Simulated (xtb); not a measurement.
# C3H8BP (SMILES [P@@H3+][B@H-]1C=CC1): GFN1-xTB

Aim: the energy change on altering one bond length of C3H8BP at GFN1-xTB, from 2 runs. 

The results are computed with xtb 6.7.1.

14 further runs of the same task are left out: 14 set aside as unsound or not needed.

## 1. The system as given

C3H8BP: 13 atoms, total charge 0, spin state singlet. SMILES: `[P@@H3+][B@H-]1C=CC1`. Geometry: relaxed at GFN2-xTB.

Bond lengths: P1–B2 1.919 Å, B2–C3 1.615 Å, C3–C4 1.333 Å, B2–C5 1.656 Å, C4–C5 1.499 Å, P1–H6 1.385 Å, P1–H7 1.396 Å, P1–H8 1.379 Å, B2–H9 1.180 Å, C3–H10 1.082 Å, C4–H11 1.083 Å, C5–H12 1.090 Å, C5–H13 1.097 Å. Some angles: P1–B2–C3 100.4°, P1–B2–C5 106.5°, C3–B2–C5 83.3°, B2–C3–C4 91.9°, C3–C4–C5 100.2°, B2–C5–C4 84.6°, P1–B2–H9 112.8°, C3–B2–H9 124.5°, C5–B2–H9 124.1°, B2–P1–H6 116.9°.

## 2. Energy and gradient at GFN1-xTB

struc.xyz reads:

```xyz
13
start
P     -0.59941     1.56089     0.34410
B     -0.60352    -0.06734    -0.67054
C      0.97710    -0.23894    -0.95210
C      1.07092    -1.23214    -0.06818
C     -0.34839    -1.29639     0.40904
H     -0.11706     2.69380    -0.29042
H     -1.63338     2.19587     1.03399
H      0.31395     1.53219     1.37675
H     -1.43666    -0.08336    -1.50647
H      1.76078     0.15193    -1.58787
H      1.90286    -1.86142     0.22458
H     -0.82789    -2.25361     0.20406
H     -0.45929    -1.10147     1.48305
```

On the command line:

```
$ xtb --grad --gfn 1 -- struc.xyz | tee struc.out
```

The log of the run:

```text
* xtb version 6.7.1
[...]
          :  # basis functions                  42          :
[...]
          :  # electrons                        28          :
[...]
          :  Hamiltonian                  GFN1-xTB          :
[...]
          :  net charge                          0          :
          :  unpaired electrons                  0          :
[...]
   *** convergence criteria satisfied after 12 iterations ***
[...]
         ::                     SUMMARY                     ::
         :::::::::::::::::::::::::::::::::::::::::::::::::::::
         :: total energy             -14.626596796423 Eh    ::
         :: gradient norm              0.032519532778 Eh/a0 ::
         :: HOMO-LUMO gap              4.648122705308 eV    ::
         ::.................................................::
         :: SCC energy               -14.824126900190 Eh    ::
         :: -> electrostatic           0.008944931927 Eh    ::
         :: repulsion energy           0.202572373291 Eh    ::
         :: dispersion energy         -0.005042269524 Eh    ::
         :: halogen bond corr.         0.000000000000 Eh    ::
         :: add. restraining           0.000000000000 Eh    ::
         :: total charge              -0.000000000000 e     ::
         :::::::::::::::::::::::::::::::::::::::::::::::::::::
[...]
        14        2.0000           -0.4018488             -10.9349 (HOMO)
        15                         -0.2310335              -6.2867 (LUMO)
[...]
     #   Z sym  total        # sym  WBO       # sym  WBO       # sym  WBO
 ---------------------------------------------------------------------------
     1  15      3.781 --     8      0.934     6      0.931     7      0.910
                             2      0.714     3      0.120
     2   5      3.570 --     9      0.914     5      0.907     3      0.901
                             1      0.714
     3   6      3.967 --     4      1.897    10      0.975     2      0.901
                             1      0.120
     4   6      3.990 --     3      1.897     5      1.024    11      0.971
     5   6      3.971 --     4      1.024    12      0.965    13      0.961
                             2      0.907
     6   1      0.995 --     1      0.931
     7   1      0.995 --     1      0.910
     8   1      0.996 --     1      0.934
     9   1      0.993 --     2      0.914
[...]
          | TOTAL ENERGY              -14.626596796423 Eh   |
          | GRADIENT NORM               0.032519532778 Eh/α |
          | HOMO-LUMO GAP               4.648122705308 eV   |
           -------------------------------------------------
[...]
```

Standard error:

```text
normal termination of xtb
```

Wall time 0.042 s (1 thread of Arm Neoverse N1, shared host).

## 3. The distorted shape

struc.xyz reads:

```xyz
13
C3H8BP
P     -0.59879     1.80514     0.49631
B     -0.60352    -0.06734    -0.67054
C      0.97710    -0.23894    -0.95210
C      1.07092    -1.23214    -0.06818
C     -0.34839    -1.29639     0.40904
H     -0.11644     2.93806    -0.13821
H     -1.63276     2.44012     1.18620
H      0.31457     1.77644     1.52896
H     -1.43666    -0.08336    -1.50647
H      1.76078     0.15193    -1.58787
H      1.90286    -1.86142     0.22458
H     -0.82789    -2.25361     0.20406
H     -0.45929    -1.10147     1.48305
```

On the command line:

```
$ xtb struc.xyz --grad --gfn 1 > out.txt
```

The log of the run:

```text
* xtb version 6.7.1
[...]
          :  # basis functions                  42          :
[...]
          :  # electrons                        28          :
[...]
          :  Hamiltonian                  GFN1-xTB          :
[...]
          :  net charge                          0          :
          :  unpaired electrons                  0          :
[...]
   *** convergence criteria satisfied after 12 iterations ***
[...]
         ::                     SUMMARY                     ::
         :::::::::::::::::::::::::::::::::::::::::::::::::::::
         :: total energy             -14.623609159177 Eh    ::
         :: gradient norm              0.034364985706 Eh/a0 ::
         :: HOMO-LUMO gap              4.426885795369 eV    ::
         ::.................................................::
         :: SCC energy               -14.812073694613 Eh    ::
         :: -> electrostatic           0.008347810246 Eh    ::
         :: repulsion energy           0.193382391941 Eh    ::
         :: dispersion energy         -0.004917856505 Eh    ::
         :: halogen bond corr.         0.000000000000 Eh    ::
         :: add. restraining           0.000000000000 Eh    ::
         :: total charge               0.000000000000 e     ::
         :::::::::::::::::::::::::::::::::::::::::::::::::::::
[...]
        14        2.0000           -0.4025534             -10.9540 (HOMO)
        15                         -0.2398683              -6.5271 (LUMO)
[...]
     #   Z sym  total        # sym  WBO       # sym  WBO       # sym  WBO
 ---------------------------------------------------------------------------
     1  15      3.511 --     8      0.947     6      0.946     7      0.930
                             2      0.504
     2   5      3.468 --     3      0.954     5      0.937     9      0.934
                             1      0.504
     3   6      3.964 --     4      1.894    10      0.976     2      0.954
     4   6      3.988 --     3      1.894     5      1.021    11      0.971
     5   6      3.971 --     4      1.021    12      0.966    13      0.965
                             2      0.937
     6   1      0.996 --     1      0.946
     7   1      0.996 --     1      0.930
     8   1      0.996 --     1      0.947
     9   1      0.996 --     2      0.934
    10   1      1.002 --     3      0.976
[...]
          | TOTAL ENERGY              -14.623609159177 Eh   |
          | GRADIENT NORM               0.034364985706 Eh/α |
          | HOMO-LUMO GAP               4.426885795369 eV   |
           -------------------------------------------------
[...]
```

Standard error:

```text
normal termination of xtb
```

Wall time 0.042 s (1 thread of Arm Neoverse N1, shared host).

## 4. What came out

Level: GFN1-xTB.

| quantity | value |
| --- | --- |
| first shape: total energy | -14.62660 Eh |
| first shape: dipole moment | 3.99 D |
| first shape: HOMO energy | -10.93 eV |
| first shape: LUMO energy | -6.29 eV |
| first shape: HOMO–LUMO gap | 4.65 eV |
| first shape: dispersion energy | -13.24 kJ/mol |
| first shape: largest force on an atom | 1.243 eV/Å |
| distorted shape: total energy | -14.62361 Eh |
| distorted shape: dipole moment | 4.19 D |
| distorted shape: HOMO energy | -10.95 eV |
| distorted shape: LUMO energy | -6.53 eV |
| distorted shape: HOMO–LUMO gap | 4.43 eV |
| distorted shape: dispersion energy | -12.91 kJ/mol |
| distorted shape: largest force on an atom | 1.143 eV/Å |
| energy change with the P1–B2 bond stretched from 1.919 to 2.206 Å | 0.081 eV |

What this shows: With the P1–B2 bond stretched from 1.919 to 2.206 Å the energy rises by 0.08 eV (1.9 kcal/mol). The first shape isn't relaxed at this level, so the change isn't measured from a minimum. The largest force (first shape) is 1.24 eV/Å: the shape isn't a stationary point for this species at this level.
